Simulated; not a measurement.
# Zr2CN and its elements: formation energy from the elements in Python

Is Zr2CN stable against its elements? The task is a formation energy from the elements, for Zr2CN and its elements.

All numbers are computed with an electronic-structure code through its Python package. Level of theory: DFT PBEsol, plane waves, PAW.

## Step 1: Starting point

Zr2CN R-3m: The structure is trigonal, space group R-3m (No. 166). The conventional cell has a = 3.290 Å, b = 3.290 Å, c = 16.118 Å, α = 90.00°, β = 90.00°, γ = 120.00°. Zr (site symmetry 3m) is surrounded by 3 C at 2.32 Å and 3 N at 2.34 Å. Around C (site symmetry -3m) lie 6 Zr at 2.32 Å. Around N (site symmetry -3m) lie 6 Zr at 2.34 Å.

Zr P6_3/mmc: It takes space group P6_3/mmc (No. 194, hexagonal). The conventional cell has a = 3.232 Å, b = 3.232 Å, c = 5.147 Å, α = 90.00°, β = 90.00°, γ = 120.00°. Zr (site symmetry -6m2) is surrounded by 12 Zr at 3.18 to 3.23 Å.

C R-3m: The structure is trigonal, space group R-3m (No. 166). Conventional cell: a = 2.456 Å, b = 2.456 Å, c = 10.041 Å, α = 90.00°, β = 90.00°, γ = 120.00°. C (site symmetry 3m) has 3 C at 1.42 Å as nearest neighbours.

N in a box: The structure is orthorhombic, space group Pmmm (No. 47). Conventional cell: a = 9.000 Å, b = 9.500 Å, c = 10.000 Å, α = 90.00°, β = 90.00°, γ = 90.00°. N (site symmetry mm2) is surrounded by 1 N at 1.11 Å.

No structure file is read: the coordinates are typed or built in the script.

## Step 2: Script

Contents of run_formation.py:

```python
"""Is Zr2CN bound against its elements, after relaxing cells and atoms."""

from collections import Counter

import dft as az
import numpy as np

SETTINGS = {
    "functional": "PBEsol",
    "ecut": 460,
    "kspacing": 0.27,
    "filling": "cold",
    "sigma": 0.05,
}

GASES = {"N2"}


def ground_state(name, crystal):
    calc = (
        crystal.calculation()
        .functional(SETTINGS["functional"])
        .basis(SETTINGS["ecut"])
        .kpoints(spacing=SETTINGS["kspacing"])
        .occupations(SETTINGS["filling"], width=SETTINGS["sigma"])
        .stress()
    )
    if name in GASES:
        return calc.kpoints(1, 1, 1).relax(force_tolerance=0.02).run(threads=1)
    calc = calc.relax(force_tolerance=0.02, cell=True)
    return calc.run(threads=1)


def counts(outcome):
    return Counter(site.symbol for site in outcome.lattice.sites)

def formation_energy(outcome, mu):
    n = counts(outcome)
    return (outcome.report["energy_sigma0_ev"] - sum(k * mu[element] for element, k in n.items())) / sum(n.values())


def volume_per_atom(outcome):
    return abs(np.linalg.det(outcome.lattice.cell_ang)) / len(outcome.lattice.sites)


def main() -> None:
    phases = {}
    zr2cn = (
        az.Lattice.of((1.6449828, 0.94973126, 5.37261829), (-1.6449828, 0.94973126, 5.37261829), (0.0, -1.89946252, 5.37261829))
        .atom("Zr", (0.74906726, 0.74906726, 0.74906726))
        .atom("Zr", (0.25093274, 0.25093274, 0.25093274))
        .atom("C", (0.0, 0.0, 0.0))
        .atom("N", (0.5, 0.5, 0.5))
    )
    phases["Zr2CN"] = zr2cn
    zr = (
        az.Lattice.from_parameters(3.232, 3.232, 5.147, alpha=90, beta=90, gamma=120)
        .space_group(194)
        .atom("Zr", (1 / 3, 2 / 3, 0.25))
    )
    phases["Zr"] = zr
    c = (
        az.Lattice.from_parameters(3.635, 3.635, 3.635, alpha=39.49, beta=39.49, gamma=39.49)
        .atom("C", (0.836, 0.836, 0.836))
        .atom("C", (0.164, 0.164, 0.164))
    )
    phases["C"] = c
    n2 = (
        az.Lattice.from_parameters(9.0, 9.5, 10.0, alpha=90.0, beta=90.0, gamma=90.0)
        .atom("N", (0.5, 0.5, 0.4445))
        .atom("N", (0.5, 0.5, 0.5555))
    )
    phases["N2"] = n2

    done = {name: ground_state(name, crystal) for name, crystal in phases.items()}

    # chemical potentials of the elements at zero temperature
    references = {"Zr": "Zr", "C": "C", "N": "N2"}
    mu = {element: done[name].report["energy_sigma0_ev"] / len(done[name].lattice.sites) for element, name in references.items()}

    target = done["Zr2CN"]
    heat = formation_energy(target, mu)
    for element, value in mu.items():
        print(f"mu({element}) = {value:.4f} eV from {references[element]}, {volume_per_atom(done[references[element]]):.2f} A^3/atom")
    print(f"formation energy of Zr2CN: {heat:.4f} eV/atom = {96.4853 * heat:.1f} kJ/mol of atoms")
    # no correction for the overbinding of the gas molecule is applied


if __name__ == "__main__":
    main()
```

## Step 3: The input behind the calls

The engine receives this input (first run):

```yaml
crystal:
  lattice:
    - [1.6449828, 0.94973126, 5.37261829]
    - [-1.6449828, 0.94973126, 5.37261829]
    - [0.0, -1.89946252, 5.37261829]
  atoms:
    - { symbol: Zr, position: [0.74906726, 0.74906726, 0.74906726] }
    - { symbol: Zr, position: [0.25093274, 0.25093274, 0.25093274] }
    - { symbol: C, position: [0.0, 0.0, 0.0] }
    - { symbol: "N", position: [0.5, 0.5, 0.5] }
basis:
  ecutwfc: 460.0
kpoints:
  mp_grid:
    kspacing: 0.27
hamiltonian:
  xc: pbesol
scf:
  occupations:
    method: cold
    width: 0.05
relax:
  f_tol: 0.02
  cell: {}
output:
  stress: true
```

## Step 4: Running it

Command:

```
python run_formation.py
```

Output:

```text
DeckWarning: output.stress: scf.convergence.dr2_threshold = 1e-7 eV (the SCF's general default) is looser than the 2e-10 eV advised for a printed stress (1e-10 eV for each atom of the cell: 2). What an SCF threshold leaves in a stress goes as its square root, and in the free energy as the threshold itself, and one threshold admits the most on a small cell: of the crystals measured, under no [...]
mu(Zr) = -4128.6376 eV from Zr, 22.47 A^3/atom
mu(C) = -246.6921 eV from C, 9.30 A^3/atom
mu(N) = -378.4761 eV from N2, 427.50 A^3/atom
formation energy of Zr2CN: -1.4667 eV/atom = -141.5 kJ/mol of atoms
```

(Warnings from the package without file and line, shortened.)

Run time: 43 s. Hardware: 1 thread of Intel Xeon Platinum 8488C (Sapphire Rapids), shared host; peak memory 0.76 GiB.

Lines on the test bed's own set-up are left out of the output.

## Step 5: What each run gave

The 4 runs, in the order started:

```csv
run,system,space group at the end,k spacing,k mesh,energy (eV/atom),from the elements (meV/atom),pressure (GPa),SCF cycles in all,CPU time (s)
1,Zr2CN (4 atoms),R-3m,0.27,not set,-2222.0776,-1466.7,-0.02,30,19
2,Zr (2 atoms),P6_3/mmc,0.27,not set,-4128.6376,0.0,0.00,28,5.8
3,C (2 atoms),R-3m,0.27,not set,-246.6921,0.0,0.01,42,11
4,N (2 atoms),Pmmm,not set,"[1, 1, 1]",-378.4761,0.0,0.00,13,5.5
```

Energies are extrapolated to zero smearing width, as in the script. Totals carry meaning only in balanced differences at one level of theory.

## Step 6: How the relaxation of run 1 went

The steps of the relaxation:

| step | E - E(step 1) (eV/cell) | largest force component (eV/Å) | pressure (GPa) | volume (Å³) |
| --- | --- | --- | --- | --- |
| 1 | 0.0000 | 0.0580 | -5.89 | 50.36 |
| 2 | -0.0052 | 0.0494 | 5.55 | 48.11 |
| 3 | -0.0229 | 0.0374 | 0.04 | 49.13 |
| 4 | -0.0238 | 0.0436 | -0.03 | 49.14 |
| 5 | -0.0239 | 0.0011 | 0.00 | 49.13 |
| 6 | -0.0235 | 0.0009 | -0.02 | 49.13 |

Step 1 is the start. Step 6 repeats the geometry before it on a plane-wave basis chosen anew for that cell, so its energy need not be comparable with the rows above.

Lengths and angles in the start's conventional setting:

|  | before | after | change |
| --- | --- | --- | --- |
| a (Å) | 3.290 | 3.261 | -0.9 % |
| b (Å) | 3.290 | 3.261 | -0.9 % |
| c (Å) | 16.118 | 16.004 | -0.7 % |
| volume (Å³/atom) | 12.59 | 12.28 | -2.4 % |
| shortest distance (Å) | 2.318 | 2.301 | -0.7 % |
| space group (0.01 Å) | R-3m | R-3m | same |

Forces and stress were held to the start's 12 operations: a distortion of lower symmetry was not tested.

## Step 7: The relaxation of run 4, step by step

Relaxation path:

```csv
step,E - E(step 1) (eV/cell),largest force component (eV/Å)
1,0.0000,1.3805
2,-0.0070,0.1122
3,-0.0070,0.0082
4,-0.0070,0.0088
```

Step 1 is the start.

## Step 8: Outcome

| quantity | value |
| --- | --- |
| formation energy | -1.4667 eV/atom |
| runs compared | 4 |
| energy of Zr2CN (run 1) from the elements | -1467 meV/atom |

**Reading.** The formation energy is negative: it is stable against its elements at zero temperature, which says nothing yet of competing compounds. The formation energy is -1.467 eV an atom (-141.5 kJ per mole of atoms), so Zr2CN lies below the reference phases. In run 1, the volume shrank by 2.4 % over 4 moves, and the space group stayed R-3m. Run 4: After 2 moves the largest shift is 0.005 Å. The start was already close to the minimum. The run is spin-unpolarised. For the metals among these cells the mesh is coarse, so their volumes and pressures are rough. The compound is the structure given, not necessarily its lowest; energies are at zero temperature, with no correction for gases. A semilocal functional's error on such energies is often 0.05 to 0.1 eV an atom, and 0.1 to 0.3 eV against gases such as O2 or F2. Whether this is the phase that is stable at ambient conditions was not tested.
